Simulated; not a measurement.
Consider vertical energies of changing the electron count of C₃H₅IO, SMILES CC(I)=CO (the Python package of the program (0.2.0)).

`ip_c3h5io.py`:
```python
# -*- coding: utf-8 -*-
import dft as az


def energy(molecule, charge=0, unpaired=0):
    calc = (
        molecule.calculation()
        .basis(gaussian="def2-SVPD")
        .correlation("MP2")
    )
    if charge:
        calc = calc.charge(charge)
    if unpaired:
        calc = calc.spin("collinear", total=unpaired)
    report = calc.run(threads=1, backend="cpu").report
    if report["published_state_doubts"]:
        print("  doubts:", report["published_state_doubts"])
    return report["free_energy_ev"]

geometry_ang = [
    ("C", (-0.507, -1.3088, 0.4916)),
    ("C", (-0.2039, 0.0007, -0.2429)),
    ("I", (-1.3341, 0.4414, -1.9634)),
    ("C", (0.851, 0.8267, 0.1856)),
    ("O", (1.1696, 1.9798, -0.4208)),
    ("H", (-1.5977, -1.2234, 0.8144)),
    ("H", (0.0981, -1.4145, 1.3693)),
    ("H", (-0.38, -2.1155, -0.1795)),
    ("H", (1.3776, 0.6415, 1.116)),
    ("H", (0.6096, 2.1207, -1.1674)),
]
system = az.Crystal.molecule()
for symbol, xyz in geometry_ang:
    system = system.atom(symbol, xyz)

parent = energy(system, 0, 0)
cation = energy(system, 1, 1)
print(f"E(N)   = {parent:.5f} eV")
print(f"E(N-1) = {cation:.5f} eV  (1 unpaired)")
print(f"vertical ionisation energy {cation - parent:.3f} eV")
```

What does it cost to change the electron count at this fixed geometry?

At this unrelaxed geometry removing an electron costs 8.61 eV.

What the script printed:

Output of `python ip_c3h5io.py`:
```text
E(N)   = -13295.88407 eV
E(N-1) = -13287.27587 eV  (1 unpaired)
vertical ionisation energy 8.608 eV
```

Total energies depend on the basis set; only differences at equal settings carry meaning. The geometry is a force-field or estimated start, not a minimum of this method, and the basis set is short of its limit. All parts are taken at fixed geometry, without zero-point energy. At an unrelaxed start these energies can be a whole eV from those at the minimum, and a small affinity can change sign. def2 sets replace the cores of elements past krypton by effective core potentials. Wall time of the script: 36 s on 1 thread of Arm Neoverse V1, on a shared host, peak memory 0.6 GiB.
